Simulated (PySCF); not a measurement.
# SmCl₆ (-3): ligand-field states, part 2 of 2

PySCF 2.14.0. Atoms count from 0. The steps go on from the part before.

### Step 5. Ligand-field states: state-averaged CASSCF (axial bond length × 1.05) in water

Job settings and geometry (Å):

```
{"job": {"kind": "lf", "basis": {"metal": "x2c-TZVPall", "ligand": "x2c-SVPall"}, "nevpt": false, "solvent": "water", "roots": {"6": 21, "4": 128, "2": 130}, "reuse": true}, "charge": -3, "metal": "Sm", "open_shell": "f5"}
Sm     0.000000     0.000000     0.000000
Cl     0.000000     0.000000     2.801400
Cl     0.000000     0.000000    -2.801400
Cl     2.668000     0.000000     0.000000
Cl    -2.668000     0.000000     0.000000
Cl     0.000000     2.668000     0.000000
Cl    -0.000000    -2.668000     0.000000
```

Level: state-averaged CASSCF of the metal f shell, state-interaction spin-orbit coupling.

What it wrote:

```text
basis functions 212, electrons 167, active (5e, 7o)
start from the orbitals of the previous structure
stage 1: DIIS on the effective Fock matrix, level shift 0.30
cycle   1  E = -13186.9542985812  dE = -1.319e+04  max|g| = 2.260e+01
cycle   2  E = -13188.4050777159  dE = -1.451e+00  max|g| = 4.874e-01
cycle   3  E = -13188.3159383513  dE =  8.914e-02  max|g| = 4.634e-01
cycle   4  E = -13188.4775471152  dE = -1.616e-01  max|g| = 1.184e-01
cycle   5  E = -13188.2101233062  dE =  2.674e-01  max|g| = 6.306e-01
cycle   6  E = -13187.9459728113  dE =  2.642e-01  max|g| = 9.849e-01
cycle   7  E = -13187.3232407140  dE =  6.227e-01  max|g| = 1.573e+00
cycle   8  E = -13185.9445994482  dE =  1.379e+00  max|g| = 2.414e+00
cycle   9  E = -13183.1052442027  dE =  2.839e+00  max|g| = 3.458e+00
cycle  10  E = -13179.3183758726  dE =  3.787e+00  max|g| = 4.635e+00
cycle  11  E = -13175.5220609530  dE =  3.796e+00  max|g| = 5.407e+00
cycle  12  E = -13173.5927792188  dE =  1.929e+00  max|g| = 4.719e+00
cycle  13  E = -13172.9309557450  dE =  6.618e-01  max|g| = 4.411e+00
cycle  14  E = -13171.7062200608  dE =  1.225e+00  max|g| = 6.170e+00
cycle  15  E = -13172.2617141934  dE = -5.555e-01  max|g| = 6.178e+00
stage 2: quasi-Newton rotations from the point of smallest gradient
cycle  17  E = -13188.4863219900  dE = -8.775e-03  max|g| = 1.092e-01
cycle  18  E = -13188.4908911813  dE = -4.569e-03  max|g| = 6.366e-03
cycle  19  E = -13188.4909683841  dE = -7.720e-05  max|g| = 1.463e-03
cycle  20  E = -13188.4909727796  dE = -4.395e-06  max|g| = 3.485e-04
cycle  21  E = -13188.4909729271  dE = -1.476e-07  max|g| = 9.051e-05
cycle  22  E = -13188.4909729374  dE = -1.024e-08  max|g| = 1.823e-05
cycle  23  E = -13188.4909729379  dE = -5.530e-10  max|g| = 3.155e-06
converged average energy = -13188.4909729379

 mult deg   label        CASSCF/cm-1   NEVPT2/cm-1
   6   1   6A2u                0.0
   6   2   6Eu                78.4
   6   1   6A1u               95.9
   6   2   6Eu               189.5
   6   1   6B1u              215.8
   6   1   6B2u              309.1
   6   2   6Eu               486.3
   6   1   6A2u              518.2
   6   2   6Eu              6763.8
   6   1   6B2u             6773.9
   6   1   6B1u             6796.2
   6   1   6A2u             6805.2
   6   2   6Eu              6900.2
   4   2   4Eu             21841.4
   4   1   4A1u            21843.7
   4   1   4A2u            21855.6
   4   2   4Eu             21893.6
   4   1   4B2u            21897.3
   4   1   4B1u            22027.7
   4   1   4B2u            22115.2
   4   2   4Eu             22147.7
   4   1   4B1u            22149.8
   4   1   4A2u            22175.9
   4   2   4Eu             22214.6
   4   1   4B2u            22220.1
   4   1   4A1u            22224.8
   4   1   4B1u            22231.2
   4   2   4Eu             22250.9
   4   1   4B1u            22260.9
   4   2   4Eu             22302.9
   4   1   4B1u            22318.3
   4   1   4A1u            22328.5
   4   2   4Eu             22345.1
   4   1   4A2u            22356.9
   4   2   4Eu             22364.7
   4   1   4B2u            22372.2
   4   1   4A2u            22412.4
   4   1   4A1u            22417.4
   4   2   4Eu             22613.1
   4   1   4A2u            22614.3
   4   1   4B2u            22617.2
   4   2   4Eu             22690.9
   4   1   4A2u            23202.9
   4   1   4A1u            23203.4
   4   1   4B1u            23272.8
   4   2   4Eu             23277.9
   4   1   4A1u            23298.8
   4   2   4Eu             23345.3
   4   1   4B2u            23353.7
   4   2   4Eu             26165.4
   4   1   4B2u            26177.2
   4   2   4Eu             26243.0
   4   1   4B1u            26244.9
   4   1   4A2u            26249.8
   4   1   4A1u            26267.3
   4   2   4Eu             26281.5
   4   1   4B2u            26297.0
   4   1   4A2u            26311.0
   4   2   4Eu             26342.3
   4   1   4B1u            26362.1

spin-orbit levels / cm-1
      0.00  x2  6Eu 0.27 6Eu 0.22 6A2u 0.17
     76.32  x2  6Eu 0.22 6Eu 0.17 6A1u 0.16
    169.28  x2  6Eu 0.22 6Eu 0.19 6B1u 0.15
   1040.80  x2  6Eu 0.33 6Eu 0.21 6A2u 0.16
   1144.43  x2  6Eu 0.31 6Eu 0.22 6Eu 0.15
   1177.96  x2  6Eu 0.24 6A2u 0.19 6A2u 0.19
   1188.06  x2  6Eu 0.26 6Eu 0.24 6B1u 0.18
   2273.80  x2  6Eu 0.34 6Eu 0.18 6A2u 0.17
   2361.48  x2  6Eu 0.29 6Eu 0.26 6Eu 0.15
   2399.96  x2  6Eu 0.25 6A2u 0.16 6Eu 0.15
   2410.38  x2  6Eu 0.19 6A2u 0.19 6Eu 0.18
   2423.99  x2  6Eu 0.26 6Eu 0.24 6B1u 0.17
   3671.96  x2  6Eu 0.39 6A1u 0.19 6A2u 0.17
   3710.61  x2  6Eu 0.35 6Eu 0.31 6B2u 0.20
   3755.48  x2  6Eu 0.26 6Eu 0.17 6A1u 0.15
   3774.06  x2  6A2u 0.26 6A1u 0.16 6A2u 0.15
   3798.18  x2  6Eu 0.39 6Eu 0.36 6A2u 0.07
   3802.01  x2  6B1u 0.31 6B2u 0.18 6A2u 0.14
   5159.22  x2  6Eu 0.39 6Eu 0.37 6Eu 0.12
   5180.43  x2  6B2u 0.22 6B1u 0.22 6A2u 0.18
   5186.51  x2  6Eu 0.39 6A1u 0.19 6Eu 0.17
   5208.97  x2  6Eu 0.27 6Eu 0.23 6Eu 0.18
   5239.41  x2  6Eu 0.29 6A2u 0.24 6B2u 0.14
   5319.49  x2  6A2u 0.28 6B1u 0.20 6Eu 0.17
   5331.84  x2  6Eu 0.41 6B2u 0.21 6B1u 0.15
   6620.73  x2  6Eu 0.35 6A2u 0.23 6A1u 0.19
   6649.74  x2  6Eu 0.30 6A1u 0.27 6A2u 0.23
   6662.06  x2  6Eu 0.41 6B1u 0.18 6A2u 0.13
   6713.60  x2  6Eu 0.37 6Eu 0.23 6B1u 0.15
   6834.97  x2  6Eu 0.39 6Eu 0.34 6Eu 0.08
```

It took 44 s on 1 thread of Arm Neoverse V1, shared host; peak memory 0.7 GiB.

Warnings kept with the result: spin Hamiltonian not valid, low-lying orbital states.

In short:

```
             quantity      value
spin-orbit constant ζ  1208 cm⁻¹
```

Powder susceptibility:

```
T (K)  χT (cm³ K/mol)  μ(eff)
    2           0.027    0.47
   20           0.050    0.63
  100           0.140    1.06
  300           0.312    1.58
```

### Step 6. Ligand-field states: state-averaged CASSCF (axial bond length × 1.1) in water

Settings changed since step 5:

```diff
@@ -2,4 +2,4 @@
 Sm     0.000000     0.000000     0.000000
-Cl     0.000000     0.000000     2.801400
-Cl     0.000000     0.000000    -2.801400
+Cl     0.000000     0.000000     2.934800
+Cl     0.000000     0.000000    -2.934800
 Cl     2.668000     0.000000     0.000000
```

With the program's defaults for keys left out, this is: state-averaged CASSCF of the metal f shell, state-interaction spin-orbit coupling.

What it wrote:

```text
basis functions 212, electrons 167, active (5e, 7o)
start from the orbitals of the previous structure
stage 1: DIIS on the effective Fock matrix, level shift 0.30
cycle   1  E = -13188.2886016906  dE = -1.319e+04  max|g| = 9.347e+00
cycle   2  E = -13188.4756237827  dE = -1.870e-01  max|g| = 1.598e-01
cycle   3  E = -13188.3698891849  dE =  1.057e-01  max|g| = 4.388e-01
cycle   4  E = -13187.9340472437  dE =  4.358e-01  max|g| = 8.362e-01
cycle   5  E = -13187.7167852975  dE =  2.173e-01  max|g| = 1.283e+00
cycle   6  E = -13183.5453643320  dE =  4.171e+00  max|g| = 3.475e+00
cycle   7  E = -13174.5728618914  dE =  8.973e+00  max|g| = 5.430e+00
cycle   8  E = -13168.9586009557  dE =  5.614e+00  max|g| = 6.036e+00
cycle   9  E = -13167.3963217784  dE =  1.562e+00  max|g| = 6.245e+00
cycle  10  E = -13167.0537692134  dE =  3.426e-01  max|g| = 6.298e+00
cycle  11  E = -13167.1857048275  dE = -1.319e-01  max|g| = 6.334e+00
cycle  12  E = -13167.2330137712  dE = -4.731e-02  max|g| = 6.343e+00
cycle  13  E = -13166.0270840524  dE =  1.206e+00  max|g| = 6.285e+00
cycle  14  E = -13180.6344408978  dE = -1.461e+01  max|g| = 3.730e+00
cycle  15  E = -13180.7486722771  dE = -1.142e-01  max|g| = 3.181e+00
stage 2: quasi-Newton rotations from the point of smallest gradient
cycle  17  E = -13188.4881921673  dE = -1.257e-02  max|g| = 1.969e-02
cycle  18  E = -13188.4885909489  dE = -3.988e-04  max|g| = 2.309e-03
cycle  19  E = -13188.4886026566  dE = -1.171e-05  max|g| = 1.735e-03
cycle  20  E = -13188.4886040985  dE = -1.442e-06  max|g| = 5.884e-04
cycle  21  E = -13188.4886043218  dE = -2.233e-07  max|g| = 4.844e-05
cycle  22  E = -13188.4886043267  dE = -4.868e-09  max|g| = 1.301e-05
cycle  23  E = -13188.4886043271  dE = -4.511e-10  max|g| = 2.130e-06
converged average energy = -13188.4886043271

 mult deg   label        CASSCF/cm-1   NEVPT2/cm-1
   6   1   6A2u                0.0
   6   1   6A1u               84.9
   6   2   6Eu               110.3
   6   2   6Eu               182.5
   6   1   6B1u              308.7
   6   1   6B2u              403.3
   6   2   6Eu               547.6
   6   1   6A2u              587.0
   6   2   6Eu              6789.7
   6   1   6A2u             6795.8
   6   1   6B2u             6821.2
   6   1   6B1u             6840.7
   6   2   6Eu              6984.4
   4   2   4Eu             21882.8
   4   1   4A1u            21906.1
   4   1   4A2u            21917.3
   4   1   4B2u            21968.6
   4   2   4Eu             21970.3
   4   1   4B1u            22059.9
   4   1   4B2u            22114.0
   4   1   4B1u            22162.4
   4   2   4Eu             22186.8
   4   1   4A2u            22200.9
   4   1   4B1u            22254.5
   4   2   4Eu             22270.2
   4   1   4B2u            22290.3
   4   1   4A1u            22295.3
   4   2   4Eu             22314.8
   4   1   4B1u            22323.9
   4   2   4Eu             22330.5
   4   1   4A1u            22361.4
   4   1   4B1u            22381.7
   4   1   4A2u            22414.1
   4   2   4Eu             22414.5
   4   2   4Eu             22421.8
   4   1   4B2u            22431.5
   4   1   4A2u            22523.4
   4   1   4A1u            22527.8
   4   1   4B2u            22629.7
   4   2   4Eu             22630.3
   4   1   4A2u            22638.6
   4   2   4Eu             22785.1
   4   1   4A2u            23205.9
   4   1   4A1u            23206.9
   4   2   4Eu             23342.8
   4   1   4B1u            23356.8
   4   1   4A1u            23393.9
   4   2   4Eu             23418.0
   4   1   4B2u            23425.6
   4   2   4Eu             26205.4
   4   1   4B2u            26231.8
   4   1   4B1u            26268.2
   4   2   4Eu             26296.3
   4   1   4A2u            26306.4
   4   2   4Eu             26320.2
   4   1   4A1u            26322.5
   4   1   4B2u            26327.5
   4   1   4A2u            26380.8
   4   2   4Eu             26410.7
   4   1   4B1u            26428.8

spin-orbit levels / cm-1
      0.00  x2  6Eu 0.38 6Eu 0.21 6A2u 0.15
    107.37  x2  6Eu 0.24 6A1u 0.18 6A2u 0.15
    260.13  x2  6Eu 0.26 6B1u 0.15 6A2u 0.14
   1043.32  x2  6Eu 0.32 6Eu 0.23 6A2u 0.16
   1177.94  x2  6Eu 0.28 6Eu 0.26 6Eu 0.13
   1237.83  x2  6Eu 0.28 6A2u 0.20 6A2u 0.18
   1267.10  x2  6Eu 0.25 6Eu 0.23 6B1u 0.18
   2273.01  x2  6Eu 0.32 6Eu 0.22 6A2u 0.18
   2390.91  x2  6Eu 0.32 6Eu 0.30 6B1u 0.13
   2447.78  x2  6Eu 0.23 6A2u 0.16 6A2u 0.16
   2479.63  x2  6Eu 0.25 6A2u 0.18 6A2u 0.11
   2503.20  x2  6Eu 0.25 6Eu 0.22 6B1u 0.19
   3653.83  x2  6Eu 0.32 6Eu 0.20 6A1u 0.20
   3733.22  x2  6Eu 0.36 6Eu 0.34 6B2u 0.16
   3795.24  x2  6Eu 0.27 6A1u 0.16 6Eu 0.15
   3836.96  x2  6A2u 0.32 6A2u 0.15 6A1u 0.14
   3876.08  x2  6Eu 0.49 6Eu 0.24 6Eu 0.15
   3894.06  x2  6B1u 0.30 6B2u 0.21 6A2u 0.16
   5147.15  x2  6Eu 0.38 6A1u 0.18 6Eu 0.16
   5166.80  x2  6Eu 0.42 6Eu 0.35 6Eu 0.07
   5216.65  x2  6B2u 0.23 6B1u 0.21 6A2u 0.19
   5271.36  x2  6Eu 0.34 6Eu 0.20 6Eu 0.15
   5322.59  x2  6A2u 0.26 6Eu 0.20 6Eu 0.13
   5406.44  x2  6A2u 0.28 6B1u 0.20 6Eu 0.19
   5426.07  x2  6Eu 0.45 6B2u 0.20 6B1u 0.17
   6637.44  x2  6A1u 0.27 6A2u 0.27 6Eu 0.27
   6658.93  x2  6Eu 0.34 6A1u 0.22 6A2u 0.20
   6707.19  x2  6Eu 0.58 6Eu 0.24 6B1u 0.06
   6738.87  x2  6Eu 0.34 6Eu 0.16 6B1u 0.15
   6865.57  x2  6Eu 0.27 6Eu 0.21 6B1u 0.20
```

Wall time 44 s (1 thread of Arm Neoverse V1, shared host); peak memory 0.7 GiB.

Warnings kept with the result: spin Hamiltonian not valid, low-lying orbital states.

From this job:

```
             quantity      value
spin-orbit constant ζ  1209 cm⁻¹
```

Powder susceptibility:

```
T (K)  χT (cm³ K/mol)  μ(eff)
    2           0.050    0.63
   20           0.067    0.73
  100           0.139    1.05
  300           0.311    1.58
```

### Step 7. The runs side by side

From the CASSCF states (cm⁻¹; the spread is that of the fitted one-electron ligand-field levels):

```
step                   setting  ground state  next state  orbital spread     ζ  μ(eff), 300 K
   2                  as given          6T1u  6Eu at 112             671  1207           1.58
   3   axial bond length × 0.9           6Eu  6B1u at 97            1150  1202           1.58
   4  axial bond length × 0.95           6Eu  6B1u at 96             887  1205           1.58
   5  axial bond length × 1.05          6A2u   6Eu at 78             699  1208           1.58
   6   axial bond length × 1.1          6A2u  6A1u at 85             750  1209           1.58
```

### Step 8. Outcome

This closing draws on all 2 parts.

| quantity | value |
| --- | --- |
| spin-orbit constant ζ (step 2, state-averaged CASSCF in water) | 1207 cm⁻¹ |
| ground multiplicity, μ(eff) at 300 K (step 2, 6 donors at 2.67 Å) | 6, 1.58 μB |
| ground multiplicity, μ(eff) at 300 K (step 3, 6 donors at 2.40 to 2.67 Å) | 6, 1.58 μB |
| ground multiplicity, μ(eff) at 300 K (step 4, 6 donors at 2.53 to 2.67 Å) | 6, 1.58 μB |
| ground multiplicity, μ(eff) at 300 K (step 5, 6 donors at 2.67 to 2.80 Å) | 6, 1.58 μB |
| ground multiplicity, μ(eff) at 300 K (step 6, 6 donors at 2.67 to 2.93 Å) | 6, 1.58 μB |

What this shows: In step 2, χT goes from 0.01 at 2 K to 0.31 cm³ K/mol at 300 K, as higher levels fill or mix in. The spread of the ligand-field levels runs from 671 cm⁻¹ (as given) to 1150 cm⁻¹ (axial bond length × 0.9); μ(eff) at 300 K: 1.58 μB.
